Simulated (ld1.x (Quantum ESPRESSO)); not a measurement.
**An ultrasoft potential for boron, from input to tests**

Task: generate the file, and judge it by its errors in other configurations, its logarithmic derivatives, its ghosts and its cutoff.

The numbers are computed with ld1.x (Quantum ESPRESSO) 7.5 (revPBE, scalar-relativistic, spin-unpolarised reference atom).

### 1 The atom and the settings

The settings as typed:

| Quantity | Value |
| --- | --- |
| element | boron (B, Z = 5) |
| type | ultrasoft |
| frozen core | [He] |
| valence charge | 3 |
| reference configuration | 2s1 2p0 (charge +2) |
| partial waves | 2s (bound): rcut 1.20, rcutus 1.35 bohr; 2s channel at -1.55 Ry: rcut 1.20, rcutus 1.35 bohr; 2p (bound, empty): rcut 2.00, rcutus 2.45 bohr; 2p channel at 0.45 Ry: rcut 2.00, rcutus 2.45 bohr; 3d channel at -0.1 Ry: rcut 1.90, rcutus 2.50 bohr |
| local potential | all-electron potential smoothed inside 2.25 bohr (lloc = -1) |
| core correction | a·sin(br)/r model core, default radius (core density twice the valence density) |
| augmentation charge | built from norm-conserving waves at rcut, not smoothed further |

An earlier all-electron run gives the scale for the radii.

All-electron outer shells of the reference configuration (revPBE, scalar-relativistic, ld1.x):

```csv
shell,level (eV),outermost node (bohr),outermost maximum (bohr)
2s,-31.47,0.45,1.37
2p,-25.40,–,1.27
3d,-8.31,–,3.29
4f,-3.71,–,6.62
```

### 2 Generation

The input, B.in:

```
 &input
   title='B', zed=5., rel=1, dft='REVPBE', iswitch=3,
   config='[He] 2s1 2p0 3d-2',
   nld=3, rlderiv=2.70, eminld=-4.0, emaxld=5.0, deld=0.02
 /
 &inputp
   pseudotype=3, tm=.true., lloc=-1, rcloc=2.25,
   nlcc=.true.,
   file_pseudopw='B.UPF', file_wfcaegen='ae.wfc', file_wfcncgen='nc.wfc', file_beta='beta', file_chi='chi', file_wfcusgen='us.wfc'
 /
5
2S  1  0   1.00   0.00  1.20  1.35  0.0
2S  1  0   0.00  -1.55  1.20  1.35  0.0
2P  2  1   0.00   0.00  2.00  2.45  0.0
2P  2  1   0.00   0.45  2.00  2.45  0.0
3D  3  2  -2.00  -0.10  1.90  2.50  0.0
 &test
   configts(1)='2s1 2p0'
 /
```

Run with:

```sh
$ ld1.x < B.in > B.out
```

The output, B.out (without the banner and most projector matrices):

```text
     Program LD1 v.7.5

     !!!!!!!!!!!!!!!!!!! WARNING !!!!!!!!!!!!!!!!!!!!!!!
     Message from routine ld1_readin:
     US requires at least two energies per channel 3D
     !!!!!!!!!!!!!!!!!!!!!!!!!!!!!!!!!!!!!!!!!!!!!!!!!!!
     --------------------------- All-electron run ----------------------------

     B
     scalar relativistic calculation

     atomic number is  5.00
     dft =REVPBE   lsd =0 sic =0 latt =0  beta=0.20 tr2=1.0E-14
     Exchange-correlation= REVPBE
                           (   1   4   4   4   0   0   0)
     mesh =1059 r(mesh) = 101.04461 a.u. xmin = -7.00 dx = 0.01250
     1 Ry =  13.60569312 eV, c = 137.03599908

     n l     nl                  e(Ry)          e(Ha)          e(eV)
     1 0     1S 1( 2.00)       -15.5361        -7.7680      -211.3788
     2 0     2S 1( 1.00)        -2.3133        -1.1567       -31.4743
     2 1     2P 1( 0.00)        -1.8666        -0.9333       -25.3968

     final scf error:  8.8E-15 reached in  23 iterations

     Etot =     -46.820482 Ry,     -23.410241 Ha,    -637.025115 eV

     Ekin =      46.731075 Ry,      23.365537 Ha,     635.808661 eV
     Encl =    -102.210904 Ry,     -51.105452 Ha,   -1390.650192 eV
     Eh   =      15.156432 Ry,       7.578216 Ha,     206.213763 eV
     Exc  =      -6.497085 Ry,      -3.248543 Ha,     -88.397347 eV

     normalization and overlap integrals

     s(1S/1S) =  1.000000  <r> =   0.3276  <r2> =    0.1456  r(max) =   0.2103
     s(2S/2S) =  1.000000  <r> =   1.6427  <r2> =    3.1662  r(max) =   1.3710
     s(2P/2P) =  1.000000  <r> =   1.6005  <r2> =    3.1177  r(max) =   1.2720

     ------------------------ End of All-electron run ------------------------

     --------------------- Generating US pseudopotential ---------------------

      Generating local potential from pseudized AE potential:
      Matching radius rcloc =   2.2500

      Local pseudo, rcloc= 2.260 Estimated cut-off energy=     4.42 Ry

      Computing core charge for nlcc:

       r > 0.76 : true rho core
       r < 0.76 : rho core = a sin(br)/r    a=   1.30  b=   3.52

      Integrated core pseudo-charge :   0.37

      Wfc   2S  rcut= 1.210  Using Troullier-Martins method
      Wfc-us  2S rcutus= 1.337  Estimated cut-off energy=    24.64 Ry

      Wfc   2S  rcut= 1.210  Using Troullier-Martins method
      Wfc-us  2S rcutus= 1.337  Estimated cut-off energy=    25.92 Ry

      Wfc   2P  rcut= 1.995  Using Troullier-Martins method
      Wfc-us  2P rcutus= 2.436  Estimated cut-off energy=    13.77 Ry

      Wfc   2P  rcut= 1.995  Using Troullier-Martins method
      Wfc-us  2P rcutus= 2.436  Estimated cut-off energy=    11.66 Ry

      Wfc   3D  rcut= 1.898  Using Troullier-Martins method
      Wfc-us  3D rcutus= 2.498  Estimated cut-off energy=    18.11 Ry

     ------------------- End of pseudopotential generation -------------------

     [... the all-electron block is printed once more ...]


     Computing logarithmic derivative in   2.70968
     Computing logarithmic derivative in   2.70968
     Computing the partial wave expansion
     R is outside the sphere for l=    0 j= 0.00
     R is outside the sphere for l=    0 j= 0.00
     R is outside the sphere for l=    1 j= 0.00
     R is outside the sphere for l=    1 j= 0.00
     R is outside the sphere for l=    2 j= 0.00

     ---------------------- Testing the pseudopotential ----------------------

     B
     scalar relativistic calculation

     atomic number is  5.00   valence charge is  3.00
     dft =REVPBE   lsd =0 sic =0 latt =0  beta=0.20 tr2=1.0E-14
     mesh =1059 r(mesh) = 101.04461 xmin = -7.00 dx = 0.01250

     n l     nl             e AE (Ry)        e PS (Ry)    De AE-PS (Ry)
     1 0     2S   1( 1.00)       -2.31332       -2.31332        0.00000
     2 1     2P   1( 0.00)       -1.86663       -1.86663        0.00000

     eps = 1.1E-17  iter =  3

     Etot =     -46.820482 Ry,     -23.410241 Ha,    -637.025115 eV
     Etotps =    -3.116947 Ry,      -1.558473 Ha,     -42.408224 eV

     Ekin =       0.800525 Ry,       0.400262 Ha,      10.891695 eV
     Encl =      -3.918031 Ry,      -1.959016 Ha,     -53.307534 eV
     Ehrt =       0.547279 Ry,       0.273639 Ha,       7.446107 eV
     Ecxc =      -0.899420 Ry,      -0.449710 Ha,     -12.237232 eV
     (Ecc =      -0.365597 Ry,      -0.182799 Ha,      -4.974205 eV)
     Epseu=       0.352701 Ry,       0.176350 Ha,       4.798740 eV

     ---------------------- End of pseudopotential test ----------------------
```

Wall time 0.57 s (1 thread, shared host). This counts the later configuration tests of the new file too.

All-electron and pseudo partial waves u(r) = r·R(r), from the program's wave files:

```csv
r (bohr),2s AE,2s PS,2p AE,2p PS
0.125,-0.3516,0.0954,0.0589,0.0126
0.250,-0.3179,0.1915,0.1788,0.0493
0.375,-0.1373,0.2886,0.3117,0.1074
0.500,0.0817,0.3858,0.4357,0.1822
0.625,0.2898,0.4815,0.5415,0.2680
0.750,0.4660,0.5726,0.6256,0.3586
0.875,0.6039,0.6553,0.6879,0.4473
1.000,0.7057,0.7253,0.7321,0.5283
1.125,0.7740,0.7787,0.7594,0.5965
1.250,0.8117,0.8120,0.7700,0.6483
1.375,0.8234,0.8234,0.7660,0.6818
1.500,0.8138,0.8138,0.7496,0.6965
1.625,0.7879,0.7879,0.7233,0.6937
1.750,0.7502,0.7502,0.6897,0.6759
1.875,0.7048,0.7048,0.6513,0.6465
2.000,0.6547,0.6547,0.6098,0.6092
2.125,0.6027,0.6027,0.5671,0.5674
2.250,0.5505,0.5505,0.5242,0.5244
2.375,0.4996,0.4996,0.4821,0.4821
2.500,0.4509,0.4509,0.4414,0.4414
2.625,0.4050,0.4050,0.4026,0.4026
2.750,0.3622,0.3622,0.3659,0.3659
2.875,0.3226,0.3226,0.3315,0.3315
3.000,0.2863,0.2863,0.2993,0.2993
3.125,0.2533,0.2533,0.2695,0.2695
3.250,0.2233,0.2233,0.2420,0.2420
```

### 3 Testing the new file in other configurations

The input, B.test.in:

```
 &input
   title='B', zed=5., rel=1, dft='REVPBE', iswitch=2,
   config='[He] 2s1 2p0 3d-2'
 /
 &test
   file_pseudo='B.UPF', nconf=8,
   configts(1)='2s1 2p0',
   configts(2)='2s2 2p1',
   configts(3)='2s2 2p0',
   configts(4)='2s2 2p0.5',
   configts(5)='2s1 2p2',
   configts(6)='2s0 2p3',
   configts(7)='2s1 2p1',
   configts(8)='2s2 2p1.3'
 /
```

Run with:

```sh
$ ld1.x < B.test.in > B.test.out
```

B.test.out, the pseudopotential blocks:

```text
     ---------------------- Testing the pseudopotential ----------------------

     B
     scalar relativistic calculation

     atomic number is  5.00   valence charge is  3.00
     dft =REVPBE   lsd =0 sic =0 latt =0  beta=0.20 tr2=1.0E-14
     mesh =1059 r(mesh) = 101.04461 xmin = -7.00 dx = 0.01250

     n l     nl             e AE (Ry)        e PS (Ry)    De AE-PS (Ry)
     1 0     2S   1( 1.00)       -2.31332       -2.31332        0.00000
     2 1     2P   1( 0.00)       -1.86663       -1.86663        0.00000

     eps = 1.2E-17  iter =  3

     Etot =     -46.820482 Ry,     -23.410241 Ha,    -637.025115 eV
     Etotps =    -3.116947 Ry,      -1.558473 Ha,     -42.408224 eV

     Ekin =       0.800525 Ry,       0.400262 Ha,      10.891695 eV
     Encl =      -3.918031 Ry,      -1.959016 Ha,     -53.307534 eV
     Ehrt =       0.547279 Ry,       0.273639 Ha,       7.446107 eV
     Ecxc =      -0.899420 Ry,      -0.449710 Ha,     -12.237232 eV
     (Ecc =      -0.365597 Ry,      -0.182799 Ha,      -4.974205 eV)
     Epseu=       0.352701 Ry,       0.176350 Ha,       4.798740 eV

     ---------------------- End of pseudopotential test ----------------------
```

7 tests gave no usable energy difference (2s2 2p1; 2s2 2p0; 2s2 2p0.5; 2s1 2p2; others); the test run stopped with "negative norm?".

### 4 Does it scatter like the atom?

Taken from the files of the generation run. The phase is arctan(r·u′/u) with u = r·R, unwrapped, with energies in Ry. A pole is an energy at which the radial function vanishes at the test radius. The pseudo phase is shifted by a multiple of π to meet the all-electron one at the reference energy. Levels narrower than the energy grid can be missing from the poles. Left out: s, where the overlap operator is not positive , so their phases aren't trusted. The last column is the largest difference on the grid between −1 and +1 Ry.

| channel | radius (bohr) | reference (Ry) | poles AE | poles PS | window around the reference with phases within 0.05 rad (Ry) | largest difference near zero (rad) |
| --- | --- | --- | --- | --- | --- | --- |
| p | 2.71 | -1.87 | -1.56, 2.90 | -1.47, 3.56 | -2.0 to -1.5 | 2.050 |
| d | 2.71 | -0.10 | 1.23 | 1.25 | below 3.0 | 0.001 |

Phases (rad) along the scan:

```csv
E (Ry),p AE,p PS,d AE,d PS
-4.00,1.329,1.364,1.362,1.363
-3.52,1.296,1.340,1.345,1.345
-3.04,1.239,1.297,1.321,1.321
-2.56,1.107,1.194,1.289,1.290
-2.08,0.148,0.325,1.242,1.242
-1.60,-1.541,-1.505,1.163,1.164
-1.12,-1.753,-1.659,1.004,1.004
-0.64,-1.897,-1.722,0.539,0.540
-0.16,-2.127,-1.772,-0.683,-0.683
0.32,-2.791,-1.827,-1.278,-1.278
0.80,-3.961,-1.911,-1.476,-1.474
1.28,-4.392,-2.087,-1.579,-1.577
1.76,-4.552,-2.736,-1.656,-1.651
2.24,-4.637,-4.135,-1.733,-1.722
2.72,-4.694,-4.525,-1.837,-1.812
3.20,-4.740,-4.657,-2.040,-1.967
3.68,-4.783,-4.728,-2.688,-2.360
4.16,-4.830,-4.780,-3.940,-3.496
4.64,-4.892,-4.834,-4.365,-4.215
```

### 5 Cutoff and ghost test in a Bessel basis

This step uses the generator's waves and projectors in a separate script. Basis: spherical Bessel functions vanishing at 20 bohr, q² up to the cutoff; potential fixed at the reference.

No cutoffs are read. The overlap operator is not positive in s (lowest eigenvalue -170297.759), so the test is not defined there. The ghost test is not conclusive.

### 6 What came out

| quantity | value |
| --- | --- |
| cutoffs | not determined |
| bound ghosts | not determined |
| configuration tests | no usable energy difference |
| largest phase difference near zero energy, channels read | 2.050 rad |
| lowest eigenvalue of the overlap (Bessel basis) | -170297.759 (s) |

What this shows: The overlap operator is not positive definite in s, so a plane-wave run would break down once the basis is large enough. The test run broke off, so later configurations gave nothing; no test gave an energy difference. No cutoffs are read. Ghosts could not be judged. Near zero energy the largest phase difference among the channels read is 2.05 rad, in the p channel. All of this concerns the isolated atom, not yet a solid.
